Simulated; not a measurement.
# FeAs: the cost of one run

Program: an electronic-structure code. Level of theory: DFT r²SCAN, scalar-relativistic, plane waves, PAW (the target; the first runs use scalar-relativistic PBE). These are calculated values, not measurements.

**1. The starting structure**

The structure is cubic, space group Fm-3m (No. 225). The conventional cell has a = 4.872 Å, b = 4.872 Å, c = 4.872 Å, α = 90.00°, β = 90.00°, γ = 90.00°. Fe (site symmetry m-3m) has 6 As at 2.44 Å in its first shell of neighbours. As (site symmetry m-3m) is surrounded by 6 Fe at 2.44 Å.

Coordinates:

```
CELL_PARAMETERS angstrom
0.00000 2.43597 2.43597
2.43597 0.00000 2.43597
2.43597 2.43597 0.00000
ATOMIC_POSITIONS crystal
Fe 0.50000 0.50000 0.50000
As 0.00000 0.00000 0.00000
```

Starting moments: Fe 2.50 μB.

**2. The first run (PBE, 8×8×8 mesh)**

input.yaml

```yaml
crystal:
  lattice:
    - [0.0, 2.4359742808, 2.4359742808]
    - [2.4359742808, 0.0, 2.4359742808]
    - [2.4359742808, 2.4359742808, 0.0]
  atoms:
    - { symbol: Fe, position: [0.5, 0.5, 0.5], spin: 2.5 }
    - { symbol: As, position: [0.0, 0.0, 0.0] }
basis:
  ecutwfc: 420
  ecutrho_ratio: 4
kpoints:
  mp_grid: { grid: [8, 8, 8] }
hamiltonian:
  xc: pbe
scf:
  occupations: { method: gaussian, width: 0.05 }
output:
  forces: true
  stress: true
  eigenvalues: true
  populations: true
magnetization:
  spin_polarized: true
```

Launch:

```
$ dft run input.yaml --threads 2 --pin off --max-ram 2662MiB --backend cpu --events-out ev --progress --plain --runs-dir out
```

**Question.** How long does this run take on 2 threads of Arm Neoverse V2, shared host, and how much memory does it need?

About 2.9 s, with a peak of 0.32 GiB.
